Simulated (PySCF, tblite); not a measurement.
**C₃H₈Ge₂N₂O: geometry, infrared bands and NMR shifts**

Wanted: the infrared bands and NMR shifts of C₃H₈Ge₂N₂O (`C=[N][GeH2][O][CH2][GeH2][C]#N`), by calculation.

Programs: tblite 0.8.0 and PySCF 2.14.0, with density-fitted response routines of our own. Each step states its level of theory. These are calculated values for one molecule in the gas phase, unless marked as measured. Atoms count from 0, in the outputs and in this text.

## 1. The starting structure

16 atoms, charge 0, multiplicity 1; geometry from: force field or distance geometry start.

Bonds of the start (Å): C0–N1 1.28, N1–Ge2 1.86, Ge2–O3 1.77, O3–C4 1.36, C4–Ge5 1.95, Ge5–C6 1.91, C6–N7 1.14, C0–H8 1.10, C0–H9 1.09, Ge2–H10 1.55, Ge2–H11 1.56, C4–H12 1.10, C4–H13 1.11, Ge5–H14 1.55, Ge5–H15 1.53.

## 2. Relaxing the molecule with GFN2-xTB

The job: settings as JSON, then the geometry in Å.

```
{"job": {"kind": "relax", "xc": "GFN2-xTB", "basis": "xTB"}, "charge": 0, "multiplicity": 1}
C      3.056100     1.356000     0.171300
N      1.934900     0.947600     0.637300
Ge     1.284400    -0.761600     0.319500
O     -0.146000    -1.104300     1.306200
C     -1.321400    -1.306400     0.651600
Ge    -1.914000     0.207300    -0.424900
C     -2.949900     1.337400     0.721000
N     -3.571600     2.004000     1.412100
H      3.409600     2.376000     0.396200
H      3.672500     0.722200    -0.463100
H      1.070300    -1.024600    -1.190800
H      2.445500    -1.714200     0.740900
H     -1.379200    -2.226700     0.057400
H     -2.111600    -1.440000     1.424800
H     -0.687400     0.982600    -0.956300
H     -2.799700    -0.346300    -1.547100
```

Command:

```console
$ OMP_NUM_THREADS=1 python probes_run.py task.json out
```

This one command runs all jobs of the session in turn.

Output:

```text
step      E/eV     max force
  0    -657.33918    1.982
  1    -657.45411    1.528
  2    -657.51084    0.611
  3    -657.53539    1.250
  4    -657.55344    1.125
  5    -657.57330    0.365
  6    -657.58980    0.398
  7    -657.60311    0.504
  8    -657.61424    0.365
  9    -657.62789    0.286
 10    -657.63866    0.329
 11    -657.64461    0.274
 12    -657.64823    0.158
 13    -657.65222    0.180
 14    -657.65787    0.329
 15    -657.66523    0.463
 16    -657.67288    0.380
 17    -657.67883    0.172
 18    -657.68297    0.215
 19    -657.68807    0.289
 20    -657.69435    0.273
 21    -657.70055    0.192
 22    -657.70530    0.176
 23    -657.70878    0.171
 24    -657.71162    0.172
 25    -657.71430    0.137
 26    -657.71649    0.111
 27    -657.71802    0.095
 28    -657.71929    0.098
 29    -657.72061    0.112
 30    -657.72177    0.091
 31    -657.72262    0.079
 32    -657.72333    0.093
 33    -657.72416    0.113
 34    -657.72513    0.098
 35    -657.72597    0.074
 36    -657.72649    0.050
 37    -657.72697    0.070
 38    -657.72770    0.094
 39    -657.72876    0.093
 40    -657.73005    0.082
 41    -657.73130    0.095
 42    -657.73248    0.093
 43    -657.73372    0.127
 44    -657.73518    0.123
 45    -657.73701    0.137
 46    -657.73937    0.123
 47    -657.74201    0.162
 48    -657.74445    0.147
 49    -657.74563    0.233
 50    -657.74803    0.094
 51    -657.74948    0.090
 52    -657.75236    0.129
 53    -657.75555    0.204
 54    -657.75965    0.224
 55    -657.76486    0.176
 56    -657.76891    0.295
 57    -657.77202    0.253
 58    -657.77647    0.195
 59    -657.78355    0.290
 60    -657.78888    0.197
 61    -657.79466    0.251
 62    -657.79971    0.170
 63    -657.80464    0.213
 64    -657.81205    0.214
 65    -657.81920    0.220
 66    -657.82265    0.112
 67    -657.82339    0.256
 68    -657.82533    0.109
 69    -657.82686    0.099
 70    -657.82999    0.103
 71    -657.83274    0.117
 72    -657.83546    0.266
 73    -657.83752    0.159
 74    -657.83988    0.105
 75    -657.84083    0.082
 76    -657.84217    0.105
 77    -657.84317    0.064
 78    -657.84405    0.091
 79    -657.84481    0.079
 80    -657.84576    0.057
 81    -657.84617    0.052
 82    -657.84676    0.064
 83    -657.84742    0.072
 84    -657.84860    0.072
 85    -657.85018    0.101
 86    -657.85195    0.101
 87    -657.85344    0.069
 88    -657.85453    0.072
 89    -657.85538    0.063
 90    -657.85572    0.137
 91    -657.85668    0.074
 92    -657.85730    0.102
 93    -657.85813    0.085
 94    -657.85857    0.076
 95    -657.85896    0.048
 96    -657.85916    0.046
 97    -657.85934    0.052
 98    -657.85959    0.046
 99    -657.85998    0.063
100    -657.86050    0.095
101    -657.86109    0.107
102    -657.86164    0.099
103    -657.86229    0.101
104    -657.86314    0.091
105    -657.86403    0.061
106    -657.86489    0.062
107    -657.86553    0.102
108    -657.86607    0.153
109    -657.86698    0.158
110    -657.86856    0.149
111    -657.87220    0.177
112    -657.87431    0.089
113    -657.87523    0.288
114    -657.87675    0.251
115    -657.87800    0.107
116    -657.87946    0.166
117    -657.88079    0.128
118    -657.88225    0.123
119    -657.88359    0.116
120    -657.88467    0.082
121    -657.88600    0.154
122    -657.88754    0.086
123    -657.88983    0.172
124    -657.89399    0.238
125    -657.89740    0.314
126    -657.90084    0.166
127    -657.90301    0.099
128    -657.90471    0.171
129    -657.90658    0.215
130    -657.90898    0.280
131    -657.91423    0.439
132    -657.92044    0.419
133    -657.92681    0.295
134    -657.93265    0.357
135    -657.94104    0.289
136    -657.93787    1.021
137    -657.95415    0.516
138    -657.95462    0.827
139    -657.96771    0.293
140    -657.97306    0.485
141    -657.98209    0.205
142    -657.98872    0.374
143    -657.99198    0.377
144    -657.99492    0.316
145    -657.99738    0.192
146    -657.99826    0.618
147    -658.00154    0.203
148    -658.00332    0.111
149    -658.00549    0.130
150    -658.00772    0.234
151    -658.00879    0.084
152    -658.00964    0.092
153    -658.01025    0.092
154    -658.01066    0.106
155    -658.01113    0.076
156    -658.01158    0.062
157    -658.01204    0.060
158    -658.01257    0.068
159    -658.01310    0.062
160    -658.01365    0.084
161    -658.01431    0.089
162    -658.01514    0.097
163    -658.01627    0.118
164    -658.01744    0.087
165    -658.01859    0.101
166    -658.01941    0.075
167    -658.02005    0.076
168    -658.02025    0.093
169    -658.02052    0.074
170    -658.02064    0.055
171    -658.02081    0.026
172    -658.02095    0.030
173    -658.02110    0.042
174    -658.02124    0.054
175    -658.02139    0.054
176    -658.02164    0.049
177    -658.02211    0.061
178    -658.02291    0.086
179    -658.02396    0.097
180    -658.02508    0.076
181    -658.02614    0.067
182    -658.02706    0.085
183    -658.02781    0.155
184    -658.02832    0.107
185    -658.02898    0.111
186    -658.02953    0.149
187    -658.02990    0.124
188    -658.03046    0.067
189    -658.03097    0.056
190    -658.03119    0.063
191    -658.03132    0.055
192    -658.03145    0.033
193    -658.03179    0.027
194    -658.03198    0.030
195    -658.03221    0.045
196    -658.03237    0.051
197    -658.03256    0.048
198    -658.03302    0.057
199    -658.03364    0.053
200    -658.03418    0.047
201    -658.03453    0.047
202    -658.03473    0.038
203    -658.03492    0.041
204    -658.03519    0.055
205    -658.03555    0.056
206    -658.03602    0.071
207    -658.03652    0.070
208    -658.03687    0.045
209    -658.03724    0.035
210    -658.03750    0.040
211    -658.03768    0.026
212    -658.03778    0.023
213    -658.03786    0.017
214    -658.03794    0.026
215    -658.03807    0.035
216    -658.03826    0.045
217    -658.03856    0.064
218    -658.03897    0.059
219    -658.03948    0.097
220    -658.04025    0.091
221    -658.04072    0.096
222    -658.04177    0.161
223    -658.04224    0.190
224    -658.04281    0.072
225    -658.04345    0.059
226    -658.04424    0.072
227    -658.04528    0.120
228    -658.04632    0.139
229    -658.04771    0.171
230    -658.04961    0.102
231    -658.05060    0.115
232    -658.05158    0.101
233    -658.05200    0.066
234    -658.05222    0.050
235    -658.05243    0.067
236    -658.05284    0.126
237    -658.05319    0.067
238    -658.05349    0.144
239    -658.05379    0.053
240    -658.05410    0.072
241    -658.05435    0.093
242    -658.05468    0.068
243    -658.05489    0.037
244    -658.05505    0.055
245    -658.05519    0.035
246    -658.05530    0.049
247    -658.05540    0.039
248    -658.05547    0.037
249    -658.05554    0.020
250    -658.05559    0.013
251    -658.05561    0.013
252    -658.05562    0.007
```

The steps of the relaxation: (not every step is listed)

```
step  energy from step 0 (eV)  largest force (eV/Å)
   0                   0.0000                1.9822
   1                  -0.1149                1.5276
   2                  -0.1717                0.6107
   3                  -0.1962                1.2499
   4                  -0.2143                1.1250
   5                  -0.2341                0.3649
   6                  -0.2506                0.3985
   7                  -0.2639                0.5038
   8                  -0.2751                0.3653
  31                  -0.3834                0.0789
  54                  -0.4205                0.2240
  77                  -0.5040                0.0640
 100                  -0.5213                0.0949
 123                  -0.5506                0.1716
 146                  -0.6591                0.6181
 169                  -0.6813                0.0737
 192                  -0.6923                0.0329
 215                  -0.6989                0.0351
 238                  -0.7143                0.1445
 247                  -0.7162                0.0389
 248                  -0.7163                0.0373
 249                  -0.7164                0.0197
 250                  -0.7164                0.0128
 251                  -0.7164                0.0127
 252                  -0.7164                0.0073
```

Close pairs (by a distance rule), those that changed most:

```
   bond  before (Å)  after (Å)  change (Å)
Ge2–H11       1.560      1.499      -0.061
  O3–C4       1.360      1.406      +0.045
 C4–Ge5       1.950      1.995      +0.045
Ge5–H14       1.545      1.501      -0.045
Ge2–H10       1.548      1.509      -0.039
 Ge2–O3       1.771      1.737      -0.034
  C0–N1       1.281      1.253      -0.028
  C0–H8       1.103      1.087      -0.016
```

The end geometry stands in the next job.

## 3. Vibrational analysis with GFN2-xTB

The job: settings as JSON, then the geometry in Å.

```
{"job": {"kind": "ir", "xc": "GFN2-xTB", "basis": "xTB"}, "charge": 0, "multiplicity": 1}
C      1.742784     1.559545     0.642359
N      1.122462     0.588107     0.151109
Ge     1.546924    -1.208430     0.162483
O      0.067217    -1.893148     0.762190
C     -1.232136    -1.491556     0.405824
Ge    -1.541108     0.233877    -0.546059
C     -1.415972     1.815495     0.526292
N     -1.326233     2.763793     1.161834
H      1.294485     2.549187     0.604866
H      2.724410     1.486817     1.117062
H      1.804754    -1.600058    -1.272098
H      2.538863    -1.710060     1.168001
H     -1.680761    -2.265667    -0.232472
H     -1.831939    -1.464270     1.325755
H     -0.799195     0.463963    -1.830228
H     -3.022154     0.181349    -0.890847
```

Output:

```text
mode    cm-1     km/mol
  1      30.6      3.72
  2      65.2     14.61
  3      81.6      2.24
  4      99.2      6.50
  5     123.2      2.66
  6     124.5      5.32
  7     184.2     11.46
  8     241.4     12.63
  9     294.6      2.43
 10     319.5     16.82
 11     330.1      4.10
 12     434.9     12.15
 13     445.8     45.50
 14     475.7     27.58
 15     495.4     57.60
 16     504.8    189.36
 17     536.5    100.28
 18     568.4      9.70
 19     596.8      2.37
 20     615.0    122.18
 21     673.5    153.74
 22     708.3    100.08
 23     757.9    105.07
 24     770.6    218.07
 25     839.0    162.59
 26    1006.7      9.75
 27    1055.4    129.79
 28    1143.8      5.79
 29    1203.2     12.53
 30    1265.8     13.34
 31    1433.3      3.76
 32    1453.1      1.03
 33    1724.0    115.75
 34    1868.4    425.44
 35    1896.7    207.01
 36    1981.8    302.08
 37    1990.2    519.66
 38    2332.9     49.00
 39    2842.8     54.28
 40    2873.6     41.78
 41    2889.7     77.61
 42    2985.2     18.45
```

Which atoms move in the most intense modes:

```
cm⁻¹  km/mol                                  atoms
 505   189.4             O3 31 %, C4 17 %, Ge2 15 %
 674   153.7                     H10 64 %, H11 17 %
 771   218.1  H12 22 %, C4 21 %, H13 20 %, H15 11 %
 839   162.6                     H14 51 %, H15 47 %
1868   425.4                               H15 93 %
1897   207.0                     H10 88 %, H11 11 %
1982   302.1                     H11 53 %, H14 38 %
1990   519.7                     H14 54 %, H11 35 %
```

## 4. Shielding tensors: PBE0/pcSseg-1

Same as in step 3 but for these lines:

```diff
@@ -1,2 +1,2 @@
-{"job": {"kind": "ir", "xc": "GFN2-xTB", "basis": "xTB"}, "charge": 0, "multiplicity": 1}
+{"job": {"kind": "nmr", "xc": "PBE0", "basis": "pcSseg-1"}, "charge": 0, "multiplicity": 1}
 C      1.742784     1.559545     0.642359
```

Method: GIAO PBE0/pcSseg-1 NMR shielding, non-relativistic, gas phase.

Output:

```text
coarse grid: 65568 points
cycle   1  E = -4456.2687702651  dE = -3.894e-01  |g| = 1.438e+00  |ddm| = 3.939e+00
cycle   2  E = -4455.8675882982  dE =  4.012e-01  |g| = 1.989e+00  |ddm| = 2.038e+00
cycle   3  E = -4456.4360698586  dE = -5.685e-01  |g| = 4.427e-01  |ddm| = 1.593e+00
cycle   4  E = -4456.4707262646  dE = -3.466e-02  |g| = 1.469e-01  |ddm| = 3.221e-01
cycle   5  E = -4456.4731253095  dE = -2.399e-03  |g| = 8.688e-02  |ddm| = 1.184e-01
cycle   6  E = -4456.4746363825  dE = -1.511e-03  |g| = 8.788e-03  |ddm| = 5.585e-02
cycle   7  E = -4456.4746467659  dE = -1.038e-05  |g| = 4.636e-03  |ddm| = 9.719e-03
cycle   8  E = -4456.4746513070  dE = -4.541e-06  |g| = 1.174e-03  |ddm| = 3.551e-03
final grid: 135872 points
cycle   9  E = -4456.4746355699  dE =  5.884e-07  |g| = 2.137e-03  |ddm| = 2.770e-03
cycle  10  E = -4456.4746329768  dE =  2.593e-06  |g| = 4.133e-03  |ddm| = 4.196e-03
cycle  11  E = -4456.4746364942  dE = -3.517e-06  |g| = 2.358e-04  |ddm| = 2.770e-03
cycle  12  E = -4456.4746365061  dE = -1.191e-08  |g| = 3.892e-05  |ddm| = 1.924e-04
cycle  13  E = -4456.4746365064  dE = -2.510e-10  |g| = 1.583e-05  |ddm| = 3.527e-05
converged SCF energy = -4456.4746365064

GIAO shielding tensors (ppm)
atom      isotropic    diamagn.    paramagn.     s11        s22        s33       span
  0 C        8.622     252.345    -243.723    -87.653    -20.507    134.026    221.680
  1 N     -139.734     335.950    -475.684   -499.673   -175.765    256.236    755.908
  2 Ge    1346.860    2757.311   -1410.451   1264.714   1306.486   1469.381    204.666
  3 O      322.758     401.727     -78.969    256.532    314.156    397.587    141.055
  4 C      125.666     244.246    -118.580     90.209    104.758    182.031     91.822
  5 Ge    1548.075    2754.749   -1206.674   1467.521   1545.177   1631.527    164.006
  6 C       60.155     265.244    -205.089    -58.190    -50.611    289.268    347.458
  7 N      -80.315     339.514    -419.829   -288.532   -251.887    299.476    588.008
  8 H       22.529      32.732     -10.203     20.758     21.278     25.551      4.793
  9 H       22.907      29.315      -6.408     20.433     21.354     26.934      6.501
 10 H       26.008      29.097      -3.089     19.900     21.337     36.788     16.888
 11 H       26.428      28.989      -2.561     19.599     21.188     38.497     18.898
 12 H       27.159      28.292      -1.133     21.181     27.552     32.745     11.563
 13 H       26.883      28.369      -1.486     21.306     27.009     32.333     11.027
 14 H       26.596      29.402      -2.806     21.331     22.278     36.179     14.847
 15 H       27.620      27.510       0.110     20.356     22.645     39.859     19.502
```

Run time: 77 s. Hardware: 1 thread of Arm Neoverse N1, shared host; peak memory 1.1 GiB.

Shifts follow as δ = σ(reference) − σ, with reference shieldings (ppm) from runs at the same level and on the same kind of geometry: 1H TMS 31.72, 13C TMS 186.9, 15N NH3 267.7, 17O H2O 336.1, 73Ge GeMe4 1331. The references are single molecules in the gas phase, so shifts against H2O, NH3, PH3, H3PO4 or CFCl3 are not on the usual liquid scales and can be off by tens of ppm. Atoms listed in one row are averaged.

```
   atoms                                environment  σ (ppm)  δ (ppm)
      C0                                 C=N carbon      8.6    178.3
      C6                             nitrile carbon     60.2    126.8
      C4                 sp3 CH2 bonded to Ge and O    125.7     61.3
      H8                   hydrogen on a C=N carbon    22.53     9.19
      H9                   hydrogen on a C=N carbon    22.91     8.81
H10, H11     hydrogen on a germanium bonded to N, O    26.22     5.50
H12, H13  hydrogen on an sp3 CH2 bonded to Ge and O    27.02     4.70
H14, H15      hydrogen on a germanium bonded to 2 C    27.11     4.61
      N1                             imine nitrogen   -139.7    407.5
      N7                           nitrile nitrogen    -80.3    348.0
     Ge2              germanium bonded to N, O, 2 H     1347      -16
     Ge5               germanium bonded to 2 C, 2 H     1548     -217
      O3                     oxygen bonded to C, Ge    322.8     13.3
```

The run also stored atomic charges by several schemes (e):

```
atoms  Mulliken    IAO  Hirshfeld  ESP fit
   C0      0.11  -0.06       0.04     0.11
   N1     -0.71  -0.49      -0.20    -0.40
  Ge2      0.89   0.97       0.45     0.64
   O3     -0.71  -0.61      -0.25    -0.48
   C4     -0.10  -0.27      -0.07     0.16
  Ge5      0.45   0.61       0.35     0.34
   C6     -0.17  -0.11      -0.03     0.20
   N7     -0.27  -0.24      -0.22    -0.43
```

Mayer bond orders: C0–N1 1.94, N1–Ge2 0.78, Ge2–O3 0.84, O3–C4 0.89, C4–Ge5 0.97, Ge5–C6 0.76, C6–N7 2.94.

## 5. What came out

| quantity | value |
| --- | --- |
| strongest single infrared mode (GFN2-xTB) | 1990 cm⁻¹, 520 km/mol |
| zero-point energy (GFN2-xTB) | 60.4 kcal/mol |
| 13C shifts against TMS (PBE0/pcSseg-1) | 178.3, 126.8, 61.3 ppm |
| 1H shifts against TMS (PBE0/pcSseg-1, means over atoms taken as alike) | 9.19, 8.81, 5.50, 4.70, 4.61 ppm |
| 15N shifts against NH3 (PBE0/pcSseg-1) | 407.5, 348.0 ppm |
| 73Ge shifts against GeMe4 (PBE0/pcSseg-1) | -16, -217 ppm |
| 17O shifts against H2O (PBE0/pcSseg-1) | 13.3 ppm |

The optimisation took 252 steps and gained 0.716 eV; among the close pairs (by a distance rule), Ge2–H11 changed most, from 1.560 to 1.499 Å. No mode is imaginary among the 42: a minimum at this level. The strongest single mode, at 1990 cm⁻¹, moves mainly H14 and H11. GFN2-xTB is a fitted tight-binding method: band positions and strengths are rough. Its intensities can rank the bands wrongly. At PBE0/pcSseg-1: The largest span, 756 ppm, is at N1, where the paramagnetic term is -476 ppm. Spin-orbit coupling is left out, which matters for shieldings and couplings at and beside the heavy atoms.
